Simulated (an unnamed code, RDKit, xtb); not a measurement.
# Isomers of C6H7NO, a sample narrowed down, part 2 of 2

Which of a sample of isomers of C6H7NO is the most stable in the gas at 298.15 K, and what are its properties? The sample is small against all isomers, and the most stable one of this formula need not be in it.

xtb, the unnamed code and PySCF; isolated molecules. The steps go on from the part before.

## Step 10: c054a at MP2/def2-TZVPP

File input.yaml:

```yaml
basis:
  gaussian:
    orbitals: def2-TZVPP
crystal:
  periodic: [false, false, false]
  atoms:
    - {symbol: C, position_ang: [-0.147454, 0.014380, -0.572922]}
    - {symbol: C, position_ang: [-1.239142, 0.846852, -0.065699]}
    - {symbol: C, position_ang: [-1.856794, 0.293248, 1.226055]}
    - {symbol: C, position_ang: [-0.987118, -0.322026, 2.364580]}
    - {symbol: C, position_ang: [-1.946291, -1.546922, 2.454440]}
    - {symbol: C, position_ang: [-2.576233, -1.072480, 1.138487]}
    - {symbol: N, position_ang: [0.733829, -0.665131, -0.937896]}
    - {symbol: O, position_ang: [-3.253155, -1.584861, 0.280832]}
    - {symbol: H, position_ang: [-0.852943, 1.877455, 0.083127]}
    - {symbol: H, position_ang: [-2.031342, 0.904651, -0.842848]}
    - {symbol: H, position_ang: [-2.571289, 1.044806, 1.627744]}
    - {symbol: H, position_ang: [-0.877895, 0.290849, 3.278135]}
    - {symbol: H, position_ang: [0.017296, -0.611923, 1.999225]}
    - {symbol: H, position_ang: [-1.507088, -2.564434, 2.432919]}
    - {symbol: H, position_ang: [-2.666977, -1.495230, 3.297789]}
correlation:
  method: mp2
  frozen_orbitals: {"N": 1, H: 0, C: 1, O: 1}
```

Run with:

```sh
dft run input.yaml --threads 2 --pin off --max-ram 5220MiB --events-out events.jsonl --progress --plain --runs-dir runs
```

Output:

```text
Warning: RAYON_NUM_THREADS=2 ignored (pool sized by the plan → 2); use --threads N
Functional definition: HF
  name "HF"
  exchange = exact_x
  correlation = 0
2102 factors; integrals over basis functions are off by at most 1.0e-3 eV
mean field evaluation 1: about -9808.1147 eV, gradient 5.0e1 eV
mean field evaluation 2: about -9808.5623 eV, gradient 5.0e1 eV
mean field evaluation 4: about -9814.7044 eV, gradient 7.8e0 eV
mean field evaluation 8: about -9814.9143 eV, gradient 7.4e-1 eV
mean field evaluation 16: about -9814.9178 eV, gradient 6.2e-6 eV
mean field -9814.91778291 eV, -360.6915757318 hartree, gradient 6.2e-6 eV, S^2 0.000000; 0 other end points of the search recorded, 0 dependent functions left out
8 core orbitals not correlated: weight in the atoms' cores, before any rotation towards them, 1.000 or more for the frozen orbitals, at most 0.000 for the correlated occupied ones
reference -9814.91778291 eV, -360.6915757318 hartree; 21, 21 occupied and 317, 317 virtual orbitals, 2102 factors
second order -37.77732363 eV of doubles, -0.00000000 eV of singles
Total energy: -9852.69510654 eV, -362.0798667688 hartree
```

Run time: 19 s. Hardware: 2 threads of Arm Neoverse V1, shared host; peak memory 1.3 GiB.

## Step 11: c423b at CCSD(T)/def2-SVP

File input.yaml:

```yaml
crystal:
  periodic: [false, false, false]
  atoms:
    - {symbol: C, position_ang: [0.548995, 1.602311, -1.743604]}
    - {symbol: C, position_ang: [0.430300, 0.949794, -0.431527]}
    - {symbol: C, position_ang: [-0.983791, 0.902843, 0.068589]}
    - {symbol: C, position_ang: [-1.662556, 1.458567, 1.111528]}
    - {symbol: C, position_ang: [-2.991932, 0.847263, 0.757793]}
    - {symbol: C, position_ang: [-2.229525, 0.209801, -0.459783]}
    - {symbol: N, position_ang: [0.609071, 2.121041, -2.791967]}
    - {symbol: O, position_ang: [-1.398899, 2.267907, 2.154587]}
    - {symbol: H, position_ang: [1.087169, 1.489057, 0.285422]}
    - {symbol: H, position_ang: [0.855701, -0.075847, -0.523367]}
    - {symbol: H, position_ang: [-0.463207, 2.545670, 2.114526]}
    - {symbol: H, position_ang: [-3.788874, 1.570933, 0.487381]}
    - {symbol: H, position_ang: [-3.397840, 0.121972, 1.493446]}
    - {symbol: H, position_ang: [-2.587575, 0.556440, -1.452511]}
    - {symbol: H, position_ang: [-2.205597, -0.901471, -0.455505]}
basis:
  gaussian: {orbitals: def2-SVP}
correlation: {method: ccsd_t, frozen_orbitals: {"N": 1, H: 0, C: 1, O: 1}}
```

Run with:

```sh
dft run input.yaml --threads 2 --pin off --max-ram 5220MiB --events-out events.jsonl --progress --plain --runs-dir runs
```

Output (excerpt; [...] marks lines left out):

```text
Warning: RAYON_NUM_THREADS=2 ignored (pool sized by the plan → 2); use --threads N
Functional definition: HF
  name "HF"
[...]
1517 factors; integrals over basis functions are off by at most 1.4e-3 eV
[...]
mean field -9803.06563914 eV, -360.2560174820 hartree, gradient 1.8e-6 eV, S^2 0.000000; 0 other end points of the search recorded, 0 dependent functions left out
8 core orbitals not correlated: weight in the atoms' cores, before any rotation towards them, 1.000 or more for the frozen orbitals, at most 0.000 for the correlated occupied ones
reference -9803.06563914 eV, -360.2560174820 hartree; 21, 21 occupied and 118, 118 virtual orbitals, 1517 factors
second order -31.00065997 eV of doubles, -0.00000000 eV of singles
cycle   1  -31.22505431 eV  change   -2.2e-1 eV  update   1.4e-1
[...]
cycle   9  -32.33478085 eV  change   -1.7e-5 eV  update   2.6e-5
perturbative correction -1.23339548 eV, -0.0453264480 hartree
Total energy: -9836.63381547 eV, -361.4896252088 hartree
```

Run time: 71 s. Hardware: 2 threads of Arm Neoverse V1, shared host; peak memory 1.4 GiB.

## Step 12: Putting it together

Energies in kcal/mol from c054a; G adds the thermal terms to the CCSD(T)/def2-SVP + MP2/def2-TZVPP - MP2/def2-SVP energy. The columns left of the relaxed level are at the tight-binding geometries.

```csv
label,SMILES,spin,GFN2-xTB,HF/STO-3G,r2SCAN-D4/def2-SVP,PBE-D3(BJ)/def2-SVP,HF/def2-SVP,MP2/def2-SVP,CCSD(T)/def2-SVP + MP2/def2-TZVPP - MP2/def2-SVP,G,share at equilibrium,T1
c054a,N#CC[C@@H]1CCC1=O,singlet,0.0,0.0,0.0,0.0,0.0,0.0,0.0,0.0,100.0 %,0.014
c423b,N#CCC1=C(O)CC1,singlet,12.5,22.9,15.0,14.2,16.3,15.9,14.2,14.1,< 0.1 %,0.012
c285a,N#CC[C@@H]1CC=C1O,singlet,15.0,25.7,15.7,15.6,17.8,16.5,14.9,14.9,< 0.1 %,0.012
```

Lowest found: c054a, `N#CC[C@@H]1CCC1=O`, a singlet. Bond lengths: C1–C2 1.464 Å, C2–C3 1.535 Å, C3–C4 1.559 Å, C4–C5 1.558 Å, C3–C6 1.546 Å, C5–C6 1.534 Å, C1–N7 1.171 Å, C6–O8 1.207 Å, C2–H9 1.111 Å, C2–H10 1.111 Å, C3–H11 1.112 Å, C4–H12 1.105 Å, C4–H13 1.107 Å, C5–H14 1.108 Å, C5–H15 1.111 Å. Some angles: C1–C2–C3 112.7°, C2–C1–N7 177.9°, C2–C3–C4 122.2°, C2–C3–C6 117.3°, C4–C3–C6 87.3°, C3–C4–C5 90.5°, C4–C5–C6 87.7°, C3–C6–C5 91.9°, C3–C6–O8 132.6°, C5–C6–O8 135.1°.

```xyz
15

C    -0.1475    0.0144   -0.5729
C    -1.2391    0.8469   -0.0657
C    -1.8568    0.2932    1.2261
C    -0.9871   -0.3220    2.3646
C    -1.9463   -1.5469    2.4544
C    -2.5762   -1.0725    1.1385
N     0.7338   -0.6651   -0.9379
O    -3.2532   -1.5849    0.2808
H    -0.8529    1.8775    0.0831
H    -2.0313    0.9047   -0.8428
H    -2.5713    1.0448    1.6277
H    -0.8779    0.2908    3.2781
H     0.0173   -0.6119    1.9992
H    -1.5071   -2.5644    2.4329
H    -2.6670   -1.4952    3.2978
```

## Step 13: Summary of results

This closing draws on all 2 parts.

| quantity | value |
| --- | --- |
| lowest structure found | N#CC[C@@H]1CCC1=O, singlet |
| next finalist | N#CCC1=C(O)CC1, singlet, 14.1 kcal/mol higher in G |
| share at equilibrium, among the finalists | 100.0 % |
| funnel | 6 starts, 6 minima at GFN2-xTB from these starts (8 with those found later), 7 screening runs, 3 relaxed, 3 ranked |

**Reading.** The lowest structure found is `N#CC[C@@H]1CCC1=O`. The margin of 14.1 kcal/mol over the next finalist is beyond the usual error of the last level; it says nothing of structures that weren't ranked. GFN2-xTB, HF/STO-3G, r2SCAN-D4/def2-SVP, PBE-D3(BJ)/def2-SVP, HF/def2-SVP and MP2/def2-SVP already put its bonding pattern lowest among the structures in one piece. One minimum inside the window was never screened. The search is not exhaustive (a finite list of starts, one conformer a finalist), so a lower isomer can't be ruled out. Only 3 drawn patterns were tried, so whole families of isomers are missing, and the result ranks this sample alone.
